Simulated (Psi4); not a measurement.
# BCl2F (dichlorofluoroborane) at B3LYP/6-31G (sweep point 3)

What is the energy change on altering one bond length of BCl2F (dichlorofluoroborane) at B3LYP/6-31G (sweep point 3)? 

Program for the calculation: Psi4 1.11.

## 1. The system as given

The species is BCl2F (4 atoms), meant as a singlet with charge 0. SMILES: `FB(Cl)Cl`. The coordinates come from a PBE0-D4/def2-TZVP relaxation.

Bond lengths: F1–B2 1.310 Å, B2–Cl3 1.739 Å, B2–Cl4 1.739 Å. Angles: F1–B2–Cl3 119.3°, F1–B2–Cl4 119.3°, Cl3–B2–Cl4 121.5°.

## 2. The energy at B3LYP/6-31G (sweep point 3)

The input, input.in:

```
memory 1600 mb

molecule molecule1 {
  0 1
  F      0.114370    -1.165320    -0.781190
  B      0.007910    -0.080610    -0.054040
  Cl    -1.549540     0.373780     0.571420
  Cl     1.427260     0.872140     0.263810
  symmetry c1
}

set {
  basis 6-31G
  puream true
  scf_type pk
  dft_radial_points 99
  dft_spherical_points 590
}

e_tot, wfn = energy('b3lyp', return_wfn=True)
print_variables()
```

Launch:

```
$ psi4 -n 1 input.in input.out
```

input.out:

```text
[...]
  Running in c1 symmetry.
[...]
  Nuclear repulsion =  181.669072785720459
[...]
  Multiplicity = 1
[...]
  Nalpha       = 24
  Nbeta        = 24
[...]
    Number of basis functions: 44
[...]
   @RKS iter   1: -1045.09058548340249   -1.01919e-03   8.40154e-03 DIIS/ADIIS
[...]
   @RKS iter   7: -1045.14788674334750   -3.31647e-08   4.74105e-07 DIIS
[...]
    Orbital Energies [Eh]
    ---------------------
    Doubly Occupied:
       1A   -101.557767     2A   -101.557748     3A    -24.752748
       4A     -9.495365     5A     -9.495309     6A     -7.256432
       7A     -7.256431     8A     -7.249439     9A     -7.249436
      10A     -7.247371    11A     -7.247361    12A     -6.936529
      13A     -1.277321    14A     -0.906289    15A     -0.872588
      16A     -0.591794    17A     -0.523351    18A     -0.510798
      19A     -0.505929    20A     -0.413233    21A     -0.389483
      22A     -0.374313    23A     -0.356916    24A     -0.341020
[...]
  @RKS Final Energy: -1045.14788674334750
   => Energetics <=
    Nuclear Repulsion Energy =            181.6690727857204593
    One-Electron Energy =               -1804.0870576759964479
    Two-Electron Energy =                 634.5972513358368587
    DFT Exchange-Correlation Energy =     -57.3271531889084187
    Empirical Dispersion Energy =           0.0000000000000000
    VV10 Nonlocal Energy =                  0.0000000000000000
    Total Energy =                      -1045.1478867433474989
[...]
 Multipole Moments:
 ------------------------------------------------------------------------------------
     Multipole            Electronic (a.u.)      Nuclear  (a.u.)        Total (a.u.)
 ------------------------------------------------------------------------------------
 L = 1.  Multiply by 2.5417464519 to convert [e a0] to [Debye]
 Dipole X            :          0.0765392           -0.0786930           -0.0021537
 Dipole Y            :         -0.7798872            0.8018151            0.0219280
 Dipole Z            :         -0.5228184            0.5375133            0.0146949
 Magnitude           :                                                    0.0264842
[...]
```

It took 5.4 s on 1 thread of Intel Xeon at 2.70GHz, shared host; peak memory 0.44 GiB.

## 3. The distorted shape, same level

The input, input.dat:

```
memory 1600 mb

molecule mol {
  F     -0.595344    -1.641721    -0.940124
  B     -0.701804    -0.557011    -0.212974
  Cl    -2.259254    -0.102621     0.412486
  Cl     1.427260     0.872140     0.263810
  symmetry c1
}

set basis 6-31G
set puream true
set scf_type pk
set dft_radial_points 99
set dft_spherical_points 590

energy_value = energy('b3lyp')
print_variables()
```

Launch:

```
$ psi4 -n 1 input.dat output.dat
```

output.dat:

```text
[...]
  Running in c1 symmetry.
[...]
  Nuclear repulsion =  155.548784422842260
[...]
  Multiplicity = 1
[...]
  Nalpha       = 24
  Nbeta        = 24
[...]
    Number of basis functions: 44
[...]
   @RKS iter   1: -1044.92782621029528   -2.60769e-01   1.01968e-02 ADIIS/DIIS
[...]
   @RKS iter   9: -1045.06298655912656   -8.46640e-08   3.41913e-07 DIIS
[...]
    Orbital Energies [Eh]
    ---------------------
    Doubly Occupied:
       1A   -101.603814     2A   -101.517663     3A    -24.804821
       4A     -9.540281     5A     -9.444231     6A     -7.301837
       7A     -7.294101     8A     -7.292189     9A     -7.208184
      10A     -7.197964    11A     -7.197582    12A     -7.000420
      13A     -1.322419    14A     -0.929447    15A     -0.770236
      16A     -0.632479    17A     -0.554828    18A     -0.546629
      19A     -0.509378    20A     -0.410913    21A     -0.402835
      22A     -0.339397    23A     -0.298091    24A     -0.296716
[...]
  @RKS Final Energy: -1045.06298655912656
   => Energetics <=
    Nuclear Repulsion Energy =            155.5487844228422603
    One-Electron Energy =               -1751.6704574295665680
    Two-Electron Energy =                 608.2403308207967711
    DFT Exchange-Correlation Energy =     -57.1816443731991200
    Empirical Dispersion Energy =           0.0000000000000000
    VV10 Nonlocal Energy =                  0.0000000000000000
    Total Energy =                      -1045.0629865591265570
[...]
 Multipole Moments:
 ------------------------------------------------------------------------------------
     Multipole            Electronic (a.u.)      Nuclear  (a.u.)        Total (a.u.)
 ------------------------------------------------------------------------------------
 L = 1.  Multiply by 2.5417464519 to convert [e a0] to [Debye]
 Dipole X            :         -1.3661515            0.1972966           -1.1688549
 Dipole Y            :         -1.6228317            0.9870752           -0.6357565
 Dipole Z            :         -0.7643919            0.5993187           -0.1650732
 Magnitude           :                                                    1.3407674
[...]
```

Wall time 6 s (1 thread of Intel Xeon at 2.70GHz, shared host); peak memory 0.43 GiB.

## 4. What came out

Level: B3LYP/6-31G (sweep point 3).

```
                                                          quantity           value
                                         first shape: total energy  -1045.14789 Eh
                                        first shape: dipole moment          0.07 D
                                          first shape: HOMO energy        -9.28 eV
                                          first shape: LUMO energy        -1.37 eV
                                        first shape: HOMO–LUMO gap         7.91 eV
                                     distorted shape: total energy  -1045.06299 Eh
                                    distorted shape: dipole moment          3.41 D
                                      distorted shape: HOMO energy        -8.07 eV
                                      distorted shape: LUMO energy        -3.98 eV
                                    distorted shape: HOMO–LUMO gap         4.09 eV
energy change with the B2–Cl4 bond stretched from 1.739 to 2.608 Å        2.310 eV
```

What this shows: With the B2–Cl4 bond stretched from 1.739 to 2.608 Å the energy rises by 2.31 eV (223 kJ/mol). The first shape isn't relaxed at this level, so the change isn't measured from a minimum.
